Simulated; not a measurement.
# Al5C3: a trial structure relaxed, part 4 of 4

Where does this trial cell of Al5C3 go when cell and atoms are let free?

DFT PBE, scalar-relativistic, plane waves, PAW.

## (7) Changed: xc rpbe, ecutwfc left out

The input, input.yaml:

```yaml
crystal:
  lattice:
    - [-2.8816394319, 2.8816394319, 2.8816394319]
    - [2.8816394319, -2.8816394319, 2.8816394319]
    - [2.8816394319, 2.8816394319, -2.8816394319]
  atoms:
    - { symbol: Al, position: [0.5, 0.5, 0.5] }
    - { symbol: Al, position: [0.0, 0.0, 0.5] }
    - { symbol: Al, position: [0.0, 0.5, 0.0] }
    - { symbol: Al, position: [0.5, 0.0, 0.0] }
    - { symbol: Al, position: [0.0, 0.0, 0.0] }
    - { symbol: C, position: [0.0, 0.5, 0.5] }
    - { symbol: C, position: [0.5, 0.0, 0.5] }
    - { symbol: C, position: [0.5, 0.5, 0.0] }
kpoints:
  mp_grid: { grid: [10, 10, 10] }
hamiltonian:
  xc: rpbe
scf:
  occupations: { method: gaussian, width: 0.1 }
output:
  forces: true
  eigenvalues: true
  stress: true
relax:
  adjacent_minimum: "off"
  f_tol: 0.01
  max_steps: 80
  cell: { stress_tol: 0.05 }
```

Started as:

```console
$ dft run input.yaml --threads 1 --pin off --max-ram 2048MiB --backend cpu --events-out ev --progress --plain --runs-dir out
```

What it wrote:

```text
Warning: RAYON_NUM_THREADS=1 ignored (pool sized by the plan → 1); use --threads N
Engine: dft, x86_64-unknown-linux-gnu
Pseudopotentials: kind: paw
Pseudopotential: Al, paw, valence charge 3, recommended cutoff 420 eV (normal), Al.paw
Pseudopotential: C, paw, valence charge 4, recommended cutoff 420 eV (normal), C.paw
Functional definition: RPBE
  parameter kappa = 0.804
  parameter beta = 0.06672455060314922
  exchange = rpbe_x(kappa = kappa, mu = beta*pi^2/3)
  correlation = pbe_c(beta = beta)
Crystal: 8 atoms, lattice volume = 95.715 Å³
Basis set: ecut = 420 eV, 1865 PW (Γ), exchange–correlation on 72×72×72 points (8 copies of the dense FFT grid, shifted against one another)
Bands: 22, of which v1, the nominal top of the filled ones, is band 14 counted from 1 (13 counted from 0)
Symmetry: 48 space group operations
Space group: Im-3m (ITA 229), of the structure as read, at distance tolerance 4.6e-5 Å
k-points: 47 of 1000
Non-local potential: Al, projectors of the file, l = 0: 2, l = 1: 2, l = 2: 1
Non-local potential: C, projectors of the file, l = 0: 2, l = 1: 2, l = 2: 1
PAW form: soft (Blöchl's): semilocal exchange-correlation on the pseudo side does not see the compensation charge
PAW frozen core: Al, regenerated for the run's functional, and the local potential with it (the file was generated under x = pbe(κ = 0.804, μ = 0.2195149727645171), c = pbe(β = 0.06672455060314922))
PAW frozen core: C, regenerated for the run's functional, and the local potential with it (the file was generated under x = pbe(κ = 0.804, μ = 0.2195149727645171), c = pbe(β = 0.06672455060314922))
PAW one-centre angular grid: Al, 110 points (default); XC on 64 Gauss nodes
PAW one-centre angular grid: C, 110 points (default); XC on 64 Gauss nodes
Initial density: superposition of atomic densities (neutral atoms: chi_scale 0, normalization atom), corrected by the library's trained network
Initial wavefunctions: pseudopotential atomic-orbital guess
Functional: x = rpbe, c = pbe(β = 0.06672455060314922)
SCF iter   1: F=—  HF=-3448.068963 eV  |F-HF|=—  |Δ(HF+E_count)|=         —  Δρ=7.20e-3  dr2=9.25e-2  ethr=1.77e-3  ⟨swp⟩=6.5  Hψ=5575  notcnv=0  defer=4
preconditioner: auto → Kerker (q_TF=auto, 2.209 Å⁻¹)  [metal: Δε(μ)=0.065 eV  Ē_g=8.233 eV  σ=0.100 eV  W_gap=0.32  n_scr=18 (ndim 8)  ℏωp=19.7 eV  f_vac=0.000  D(μ)=3.57/eV (n_scr^D=18)]
SCF iter   2: F=—  HF=-3448.054921 eV  |F-HF|=—  |Δ(HF+E_count)|=   1.40e-2  Δρ=3.21e-3  dr2=2.00e-2  ethr=3.43e-4  ⟨swp⟩=1.0  Hψ=1410  notcnv=0  defer=5
SCF iter   3: F=—  HF=-3448.051156 eV  |F-HF|=—  |Δ(HF+E_count)|=   3.76e-3  Δρ=4.91e-4  dr2=2.05e-4  ethr=7.39e-5  ⟨swp⟩=2.7  Hψ=1444  notcnv=0  defer=5
SCF iter   4: F=—  HF=-3448.051101 eV  |F-HF|=—  |Δ(HF+E_count)|=   5.47e-5  Δρ=7.75e-5  dr2=1.13e-5  ethr=7.61e-7  ⟨swp⟩=2.2  Hψ=1523  notcnv=0  defer=5
SCF iter   5: F=—  HF=-3448.051147 eV  |F-HF|=—  |Δ(HF+E_count)|=   4.58e-5  Δρ=1.11e-5  dr2=1.08e-7  ethr=4.18e-8  ⟨swp⟩=2.4  Hψ=1428  notcnv=0  defer=5
SCF iter   6: F=-3448.051147 eV  HF=-3448.051147 eV  |F-HF|=7.96e-10  |Δ(HF+E_count)|=   1.22e-8  Δρ=1.61e-6  dr2=2.22e-9  ethr=3.70e-10  ⟨swp⟩=8.4  Hψ=4351  notcnv=0
SCF 1 converged in 6 iterations: F = -3448.051147 eV  dr2 = 2.22e-9
relax step   1: F+E_penalty+E_count = -3448.05114695 eV  Δ(F+E_penalty+E_count) = +0.000e0 eV  max|allowed force component| = 3.062e-30 eV/Å  Δτ_max = 0.0000 Å  P = +2.877 GPa  Ω = 95.715 Å³  (6 SCF iters, dr2 threshold 1.00e-7 eV, accepted)
Crystal: 8 atoms, lattice volume = 97.608 Å³
Initial density: handed on by an earlier stage of this run
Initial wavefunctions: those handed on with the density
iter 1 solved again at ethr=7.92e-6 eV; its pass at ethr=3.10e-3 eV (dr2=2.14e-3 eV) is discarded
SCF iter   1: F=—  HF=-3448.069784 eV  |F-HF|=—  |Δ(HF+E_count)|=         —  Δρ=1.32e-3  dr2=2.33e-3  ethr=7.92e-6  ⟨swp⟩=2.2  Hψ=5856  notcnv=0
preconditioner: auto → Kerker (q_TF=auto, 2.202 Å⁻¹)  [metal: Δε(μ)=0.034 eV  Ē_g=8.132 eV  σ=0.100 eV  W_gap=0.19  n_scr=18 (ndim 8)  ℏωp=19.5 eV  f_vac=0.000  D(μ)=3.39/eV (n_scr^D=18)]
SCF iter   2: F=—  HF=-3448.069214 eV  |F-HF|=—  |Δ(HF+E_count)|=   5.69e-4  Δρ=7.21e-4  dr2=7.51e-4  ethr=7.92e-6  ⟨swp⟩=1.0  Hψ=1034  notcnv=0
SCF iter   3: F=—  HF=-3448.069005 eV  |F-HF|=—  |Δ(HF+E_count)|=   2.09e-4  Δρ=1.06e-4  dr2=1.89e-5  ethr=2.78e-6  ⟨swp⟩=2.7  Hψ=1677  notcnv=0
iter 4 did not close the SCF: its close was put off for the readings that it lacked (scf_convergence_deferred on its scf_iter line)
SCF iter   4: F=-3448.068997 eV  HF=-3448.068997 eV  |F-HF|=2.56e-7  |Δ(HF+E_count)|=   7.79e-6  Δρ=1.89e-5  dr2=3.69e-7  ethr=7.00e-8  ⟨swp⟩=2.3  Hψ=1570  notcnv=0
iter 5 did not close the SCF: its close was put off for the readings that it lacked (scf_convergence_deferred on its scf_iter line)
SCF iter   5: F=-3448.068997 eV  HF=-3448.068997 eV  |F-HF|=2.34e-9  |Δ(HF+E_count)|=   8.88e-8  Δρ=3.35e-6  dr2=8.60e-9  ethr=1.37e-9  ⟨swp⟩=2.2  Hψ=1557  notcnv=0
SCF iter   6: F=-3448.068997 eV  HF=-3448.068997 eV  |F-HF|=6.28e-11  |Δ(HF+E_count)|=   1.36e-9  Δρ=3.87e-7  dr2=1.30e-10  ethr=3.18e-11  ⟨swp⟩=1.0  Hψ=2646  notcnv=0
SCF 2 converged in 6 iterations: F = -3448.068997 eV  dr2 = 1.30e-10
relax step   2: F+E_penalty+E_count = -3448.06899690 eV  Δ(F+E_penalty+E_count) = -1.785e-2 eV  max|allowed force component| = 3.008e-30 eV/Å  Δτ_max = 0.0000 Å  P = +0.544 GPa  Ω = 97.608 Å³  energy of the carried Pulay correction = -2.133e-3 eV  (6 SCF iters, dr2 threshold 8.00e-7 eV, accepted)
Crystal: 8 atoms, lattice volume = 98.059 Å³
Basis set: ecut = 420 eV, 1961 PW (Γ), exchange–correlation on 72×72×72 points (8 copies of the dense FFT grid, shifted against one another)
iter 1 solved again at ethr=4.24e-7 eV; its pass at ethr=3.10e-3 eV (dr2=1.14e-4 eV) is discarded
SCF iter   1: F=—  HF=-3448.069244 eV  |F-HF|=—  |Δ(HF+E_count)|=         —  Δρ=3.05e-4  dr2=1.25e-4  ethr=4.24e-7  ⟨swp⟩=2.6  Hψ=5625  notcnv=0
preconditioner: auto → Kerker (q_TF=auto, 2.201 Å⁻¹)  [metal: Δε(μ)=0.032 eV  Ē_g=8.107 eV  σ=0.100 eV  W_gap=0.18  n_scr=18 (ndim 8)  ℏωp=19.5 eV  f_vac=0.000  D(μ)=3.45/eV (n_scr^D=18)]
SCF iter   2: F=—  HF=-3448.069301 eV  |F-HF|=—  |Δ(HF+E_count)|=   5.67e-5  Δρ=1.67e-4  dr2=4.07e-5  ethr=4.24e-7  ⟨swp⟩=1.0  Hψ=1034  notcnv=0
SCF iter   3: F=—  HF=-3448.069285 eV  |F-HF|=—  |Δ(HF+E_count)|=   1.57e-5  Δρ=2.43e-5  dr2=1.01e-6  ethr=1.51e-7  ⟨swp⟩=2.7  Hψ=1658  notcnv=0
iter 4 did not close the SCF: its close was put off for the readings that it lacked (scf_convergence_deferred on its scf_iter line)
SCF iter   4: F=-3448.069285 eV  HF=-3448.069285 eV  |F-HF|=1.04e-8  |Δ(HF+E_count)|=   4.19e-7  Δρ=4.07e-6  dr2=1.61e-8  ethr=3.75e-9  ⟨swp⟩=2.2  Hψ=1555  notcnv=0
iter 5 did not close the SCF: its close was put off for the readings that it lacked (scf_convergence_deferred on its scf_iter line)
SCF iter   5: F=-3448.069285 eV  HF=-3448.069285 eV  |F-HF|=1.55e-10  |Δ(HF+E_count)|=   3.91e-9  Δρ=7.73e-7  dr2=4.92e-10  ethr=5.95e-11  ⟨swp⟩=2.2  Hψ=1594  notcnv=0
SCF iter   6: F=-3448.069285 eV  HF=-3448.069285 eV  |F-HF|=5.00e-12  |Δ(HF+E_count)|=  7.46e-11  Δρ=1.02e-7  dr2=8.60e-12  ethr=1.82e-12  ⟨swp⟩=1.0  Hψ=2453  notcnv=0
SCF 3 converged in 6 iterations: F = -3448.069285 eV  dr2 = 8.60e-12
relax step   3: F+E_penalty+E_count = -3448.06928474 eV  Δ(F+E_penalty+E_count) = -2.878e-4 eV  max|allowed force component| = 2.790e-30 eV/Å  Δτ_max = 0.0000 Å  P = +0.019 GPa  Ω = 98.059 Å³  energy of the carried Pulay correction = -2.636e-3 eV  (6 SCF iters, dr2 threshold 7.39e-7 eV, accepted)
Initial wavefunctions: pseudopotential atomic-orbital guess (no wavefunctions were taken with the density)
iter 1 solved again at ethr=1.70e-7 eV; its pass at ethr=3.10e-3 eV (dr2=4.60e-5 eV) is discarded
SCF iter   1: F=—  HF=-3448.072129 eV  |F-HF|=—  |Δ(HF+E_count)|=         —  Δρ=6.89e-5  dr2=9.25e-7  ethr=1.70e-7  ⟨swp⟩=2.9  Hψ=7789  notcnv=0
preconditioner: auto → Kerker (q_TF=auto, 2.201 Å⁻¹)  [metal: Δε(μ)=0.032 eV  Ē_g=8.107 eV  σ=0.100 eV  W_gap=0.18  n_scr=18 (ndim 8)  ℏωp=19.5 eV  f_vac=0.000  D(μ)=3.46/eV (n_scr^D=18)]
SCF iter   2: F=—  HF=-3448.072217 eV  |F-HF|=—  |Δ(HF+E_count)|=   8.80e-5  Δρ=3.62e-5  dr2=1.91e-7  ethr=3.42e-9  ⟨swp⟩=2.5  Hψ=1678  notcnv=0
SCF iter   3: F=—  HF=-3448.072218 eV  |F-HF|=—  |Δ(HF+E_count)|=   8.43e-7  Δρ=3.65e-6  dr2=2.18e-9  ethr=7.07e-10  ⟨swp⟩=2.0  Hψ=1657  notcnv=0
SCF iter   4: F=—  HF=-3448.072218 eV  |F-HF|=—  |Δ(HF+E_count)|=   8.64e-9  Δρ=4.87e-7  dr2=1.36e-10  ethr=8.07e-12  ⟨swp⟩=2.0  Hψ=1662  notcnv=0
iter 5 did not close the SCF: its close was put off for the readings that it lacked (scf_convergence_deferred on its scf_iter line)
SCF iter   5: F=-3448.072218 eV  HF=-3448.072218 eV  |F-HF|=4.55e-12  |Δ(HF+E_count)|=  5.82e-11  Δρ=6.15e-8  dr2=5.95e-12  ethr=1.00e-12  ⟨swp⟩=2.0  Hψ=1611  notcnv=0
SCF iter   6: F=-3448.072218 eV  HF=-3448.072218 eV  |F-HF|=0.00e0  |Δ(HF+E_count)|=  1.82e-12  Δρ=7.30e-9  dr2=4.33e-14  ethr=1.00e-12  ⟨swp⟩=2.0  Hψ=2887  notcnv=0
SCF 4 converged in 6 iterations: F = -3448.072218 eV  dr2 = 4.33e-14
relax step   4: F+E_penalty+E_count = -3448.07221795 eV  Δ(F+E_penalty+E_count) = -2.933e-3 eV  max|allowed force component| = 2.917e-30 eV/Å  Δτ_max = 0.0000 Å  P = +0.067 GPa  Ω = 98.059 Å³  stress off target by 6.72e-2 GPa  SCF on the basis re-selected at this cell (its energy is not comparable with the rows above)  (6 SCF iters)
basis re-selected at this cell: Δ(F+E_penalty+E_count) = -2.933e-3 eV, ΔP = +0.048 GPa vs the last step (what re-selecting the basis moved, of the pressure what is left beyond the Pulay correction that the steps carried, after the strain that the cell walked since its last selection, with what the two solves' SCF thresholds leave and, on support functions, any second-order correction that the steps lacked; it is no measure of the basis error at this ecutwfc). This SCF's stress stands 6.72e-2 GPa from its target on what of the cell is left free (relax.cell.stress_tol is 5.00e-2 GPa) and its largest allowed force component is 2.92e-30 eV/Å (relax.f_tol is 1.00e-2 eV/Å): not within both, so this SCF does not close the relaxation
Crystal: 8 atoms, lattice volume = 98.118 Å³
iter 1 solved again at ethr=6.50e-9 eV; its pass at ethr=3.10e-3 eV (dr2=1.75e-6 eV) is discarded
SCF iter   1: F=—  HF=-3448.072078 eV  |F-HF|=—  |Δ(HF+E_count)|=         —  Δρ=3.79e-5  dr2=1.91e-6  ethr=6.50e-9  ⟨swp⟩=2.6  Hψ=5623  notcnv=0
preconditioner: auto → Kerker (q_TF=auto, 2.200 Å⁻¹)  [metal: Δε(μ)=0.032 eV  Ē_g=8.103 eV  σ=0.100 eV  W_gap=0.18  n_scr=18 (ndim 8)  ℏωp=19.5 eV  f_vac=0.000  D(μ)=3.46/eV (n_scr^D=18)]
SCF iter   2: F=—  HF=-3448.072165 eV  |F-HF|=—  |Δ(HF+E_count)|=   8.71e-5  Δρ=2.19e-5  dr2=7.02e-7  ethr=6.50e-9  ⟨swp⟩=1.0  Hψ=1034  notcnv=0
SCF iter   3: F=—  HF=-3448.072165 eV  |F-HF|=—  |Δ(HF+E_count)|=   2.66e-7  Δρ=3.24e-6  dr2=1.64e-8  ethr=2.60e-9  ⟨swp⟩=2.6  Hψ=1626  notcnv=0
iter 4 did not close the SCF: its close was put off for the readings that it lacked (scf_convergence_deferred on its scf_iter line)
SCF iter   4: F=-3448.072165 eV  HF=-3448.072165 eV  |F-HF|=1.00e-9  |Δ(HF+E_count)|=   5.32e-9  Δρ=9.82e-7  dr2=1.37e-9  ethr=6.09e-11  ⟨swp⟩=2.6  Hψ=1646  notcnv=0
iter 5 did not close the SCF: its close was put off for the readings that it lacked (scf_convergence_deferred on its scf_iter line)
SCF iter   5: F=-3448.072165 eV  HF=-3448.072165 eV  |F-HF|=2.32e-11  |Δ(HF+E_count)|=  3.08e-10  Δρ=2.06e-7  dr2=4.53e-11  ethr=5.07e-12  ⟨swp⟩=2.5  Hψ=1664  notcnv=0
SCF iter   6: F=-3448.072165 eV  HF=-3448.072165 eV  |F-HF|=4.55e-13  |Δ(HF+E_count)|=  3.18e-12  Δρ=3.88e-8  dr2=1.71e-12  ethr=1.00e-12  ⟨swp⟩=1.0  Hψ=2256  notcnv=0
SCF 5 converged in 6 iterations: F = -3448.072165 eV  dr2 = 1.71e-12
relax step   5: F+E_penalty+E_count = -3448.07216460 eV  Δ(F+E_penalty+E_count) = +5.335e-5 eV  max|allowed force component| = 2.962e-30 eV/Å  Δτ_max = 0.0000 Å  P = +0.001 GPa  Ω = 98.118 Å³  energy of the carried Pulay correction = -6.577e-5 eV  (6 SCF iters, dr2 threshold 1.13e-8 eV, accepted)
iter 1 solved again at ethr=1.31e-7 eV; its pass at ethr=3.10e-3 eV (dr2=3.54e-5 eV) is discarded
SCF iter   1: F=—  HF=-3448.072177 eV  |F-HF|=—  |Δ(HF+E_count)|=         —  Δρ=3.27e-6  dr2=8.62e-9  ethr=1.31e-7  ⟨swp⟩=2.9  Hψ=7823  notcnv=0
eigensolver tolerance schedule: the retry pair's looser diagonalisation over-reported the residual by 4104.30 of it (diagonalisation noise at 0.21 of the residual, at the tolerance the schedule requests for it); recorded, not acted on — ethr = c·dr2/N_el stays at c = 1.0e-1
preconditioner: auto → Kerker (q_TF=auto, 2.200 Å⁻¹)  [metal: Δε(μ)=0.032 eV  Ē_g=8.104 eV  σ=0.100 eV  W_gap=0.18  n_scr=18 (ndim 8)  ℏωp=19.5 eV  f_vac=0.000  D(μ)=3.47/eV (n_scr^D=18)]
SCF iter   2: F=—  HF=-3448.072263 eV  |F-HF|=—  |Δ(HF+E_count)|=   8.62e-5  Δρ=1.44e-6  dr2=1.12e-9  ethr=3.19e-11  ⟨swp⟩=2.2  Hψ=1704  notcnv=0
SCF iter   3: F=—  HF=-3448.072263 eV  |F-HF|=—  |Δ(HF+E_count)|=  5.40e-10  Δρ=9.24e-7  dr2=4.18e-10  ethr=4.14e-12  ⟨swp⟩=1.0  Hψ=1034  notcnv=0
iter 4 did not close the SCF: its close was put off for the readings that it lacked (scf_convergence_deferred on its scf_iter line)
SCF iter   4: F=-3448.072263 eV  HF=-3448.072263 eV  |F-HF|=4.55e-12  |Δ(HF+E_count)|=  4.10e-10  Δρ=7.88e-8  dr2=7.24e-12  ethr=1.55e-12  ⟨swp⟩=2.7  Hψ=1688  notcnv=0
iter 5 did not close the SCF: its close was put off for the readings that it lacked (scf_convergence_deferred on its scf_iter line)
SCF iter   5: F=-3448.072263 eV  HF=-3448.072263 eV  |F-HF|=0.00e0  |Δ(HF+E_count)|=  9.09e-13  Δρ=1.56e-8  dr2=3.00e-13  ethr=1.00e-12  ⟨swp⟩=1.0  Hψ=1034  notcnv=0
iter 6 did not close the SCF: its close was put off for the readings that it lacked (scf_convergence_deferred on its scf_iter line)
SCF iter   6: F=-3448.072263 eV  HF=-3448.072263 eV  |F-HF|=4.55e-13  |Δ(HF+E_count)|=  4.55e-13  Δρ=3.92e-9  dr2=2.24e-14  ethr=1.00e-12  ⟨swp⟩=1.0  Hψ=1034  notcnv=0
iter 7 did not close the SCF: its close was put off for the readings that it lacked (scf_convergence_deferred on its scf_iter line)
SCF iter   7: F=-3448.072263 eV  HF=-3448.072263 eV  |F-HF|=0.00e0  |Δ(HF+E_count)|=    0.00e0  Δρ=1.08e-9  dr2=2.07e-15  ethr=1.00e-12  ⟨swp⟩=1.0  Hψ=1034  notcnv=0
SCF iter   8: F=-3448.072263 eV  HF=-3448.072263 eV  |F-HF|=4.55e-13  |Δ(HF+E_count)|=  9.09e-13  Δρ=4.77e-10  dr2=3.92e-16  ethr=1.00e-12  ⟨swp⟩=1.0  Hψ=2267  notcnv=0
SCF 6 converged in 8 iterations: F = -3448.072263 eV  dr2 = 3.92e-16
relax step   6: F+E_penalty+E_count = -3448.07226287 eV  Δ(F+E_penalty+E_count) = -9.827e-5 eV  max|allowed force component| = 2.942e-30 eV/Å  Δτ_max = 0.0000 Å  P = +0.002 GPa  Ω = 98.118 Å³  stress off target by 1.92e-3 GPa  SCF on the basis re-selected at this cell (its energy is not comparable with the rows above)  (8 SCF iters)
basis re-selected at this cell: Δ(F+E_penalty+E_count) = -9.827e-5 eV, ΔP = +0.001 GPa vs the last step (what re-selecting the basis moved, of the pressure what is left beyond the Pulay correction that the steps carried, after the strain that the cell walked since its last selection, with what the two solves' SCF thresholds leave and, on support functions, any second-order correction that the steps lacked; it is no measure of the basis error at this ecutwfc). This SCF's stress stands 1.92e-3 GPa from its target on what of the cell is left free (relax.cell.stress_tol is 5.00e-2 GPa) and its largest allowed force component is 2.94e-30 eV/Å (relax.f_tol is 1.00e-2 eV/Å): within both
SCF converged after 8 iterations
Free energy (F): -3448.072263 eV
Harris-Foulkes:  -3448.072263 eV  (|F-HF|=4.55e-13)
Internal energy: -3448.054936 eV  (E = F + TS)
E sigma→0 (E₀):  -3448.063600 eV
Entropy (-TS):   -0.017326 eV (-2.166 meV/atom)
Fermi energy:    8.958737 eV
--- Per-component energies (eV) ---
  E_band       = 95.893791
  E_kinetic    = 356.796940
  E_local      = -193.734921  (includes V_loc(G=0)·N_el)
  E_nonlocal   = 131.339077
  E_hartree    = 74.714299
  E_xc         = -339.754588
  E_vxc        = -317.890994  (∫ρ·V_xc dr)
  E_paw        = -2647.108857  (= ΣΔE_a)
  E_vpaw       = -30.044908  (= ΣTr[D̂ρ^β])
  E_aug_tail   = -0.000001  (compensation charges beyond the density's cutoff)
  E_ewald      = -830.176136
  E_core_change = -0.130750  (= ΣΔE_core)
  E_smearing   = -0.017326  (= −TS)
  E_closure    = 0.000000  (closes the sum)
  Σ components = -3448.072263   (vs F -3448.072263, Δ=0.00e0)
--- Forces (eV/Å), atoms counted from 1 ---
  atom   1  Al     0.00000000    -0.00000000    -0.00000000
  atom   2  Al     0.00000000     0.00000000    -0.00000000
  atom   3  Al     0.00000000    -0.00000000     0.00000000
  atom   4  Al     0.00000000    -0.00000000    -0.00000000
  atom   5  Al    -0.00000000     0.00000000    -0.00000000
  atom   6  C      0.00000000    -0.00000000     0.00000000
  atom   7  C      0.00000000     0.00000000     0.00000000
  atom   8  C      0.00000000     0.00000000     0.00000000
  max |Σ_I F_I| component: 9.35e-30 eV/Å
--- Stress (GPa, compression-positive) ---
        0.001918       0.000000       0.000000
        0.000000       0.001918      -0.000000
       -0.000000       0.000000       0.001918
  P = ⅓ Tr σ = 0.0019 GPa (0.019 kbar)
--- Band table (eV; the first three rows and the last of 47) ---
  k-point 0: bands = ["-4.7925", "-0.3388", "-0.3388", "3.4823", "3.6234", "3.6234", "3.6234", "3.6871", "3.6871", "3.6871", "6.3742", "6.3742", "6.3742", "9.1032", "9.1032", "9.1032", "12.2275", "12.2275", "12.2275", "12.5349", "13.7794", "13.7794"]
  k-point 1: bands = ["-4.7177", "-0.4879", "-0.4050", "2.6869", "3.4715", "3.5298", "3.6943", "3.7226", "3.8576", "4.3584", "6.6742", "6.6829", "6.8956", "8.7472", "8.7922", "9.1416", "11.8113", "12.0235", "12.1636", "12.8643", "14.0422", "14.2845"]
  k-point 2: bands = ["-4.4951", "-0.9128", "-0.5609", "1.9187", "3.1589", "3.2092", "3.7984", "3.9470", "4.3932", "5.1357", "7.4254", "7.4543", "7.9728", "8.0639", "8.1618", "9.2494", "10.9374", "11.5514", "11.9793", "13.3956", "14.7644", "15.2042"]
  k-point 46: bands = ["-2.3662", "-2.3662", "-1.0699", "0.6642", "0.6642", "0.6642", "3.9766", "6.1844", "6.1844", "6.1844", "9.2550", "9.2550", "9.2550", "9.8467", "9.8467", "9.8467", "11.7497", "11.7497", "11.7497", "12.4736", "13.2051", "13.2051"]
--- Relaxed structure (4 steps of the walk, 4 accepted, 2 SCFs on fresh bases) ---
  F+E_penalty+E_count = -3448.07226287 eV   max|allowed force component| = 2.942e-30 eV/Å   (the final SCF, on the basis selected at the relaxed cell)
  cell:  # Å, volume = 98.1177 Å³
    - [-2.90555474504716, 2.90555474504716, 2.90555474504716]
    - [2.90555474504716, -2.90555474504716, 2.90555474504716]
    - [2.90555474504716, 2.90555474504716, -2.90555474504716]
  atoms:
    - { symbol: Al, position: [0.5, 0.5, 0.5] }
    - { symbol: Al, position: [0.0, 0.0, 0.5] }
    - { symbol: Al, position: [0.0, 0.5, 0.0] }
    - { symbol: Al, position: [0.5, 0.0, 0.0] }
    - { symbol: Al, position: [1.0007773498974374e-36, -6.048176158082507e-36, -4.351205869125585e-36] }
    - { symbol: C, position: [1.1385470137936568e-35, 0.5, 0.5] }
    - { symbol: C, position: [0.5, 1.9326783025818094e-35, 0.5] }
    - { symbol: C, position: [0.5, 0.5, 1.534838295505286e-36] }
```

Run time: 31 s. Hardware: 1 thread of Intel Xeon Platinum 8375C at 2.90GHz (Ice Lake), shared host; peak memory 0.54 GiB.

```csv
run,ending,energy change,pressure (GPa),gap (eV),force (eV/Å),cycles,time
step 6,converged,-,0.0,0.00,0.00,-,17 s
variant,converged,not comparable,0.0,0.00,0.00,-,31 s
```

Total energies don't compare across a change of functional; the final volume goes from 96.12 to 98.12 Å³. Cost: 31 s against 17 s.

## (8) Summary of results

The summary covers parts 1 to 4. Changes of volume or cell count from the first structure of part 1.

```
                              quantity                                                                      value
symmetry at the end (tolerance 0.05 Å)                                                space group Im-3m (No. 229)
                     conventional cell  a = 5.771 Å, b = 5.771 Å, c = 5.771 Å, α = 90.00°, β = 90.00°, γ = 90.00°
                                volume                                                              12.02 Å³/atom
              energy over the elements                                                              +1.36 eV/atom
                       gap on the mesh                                                               none (metal)
```

In words: The symmetry goes from space group I-43m (No. 217) to space group Im-3m (No. 229), and the volume per atom shrinks by 24.7 % from the first guess. With a positive formation energy it can't be a ground state. No finished test with a distortion of lower symmetry is shown, so the end may be a saddle point. Other magnetic orders were not searched.
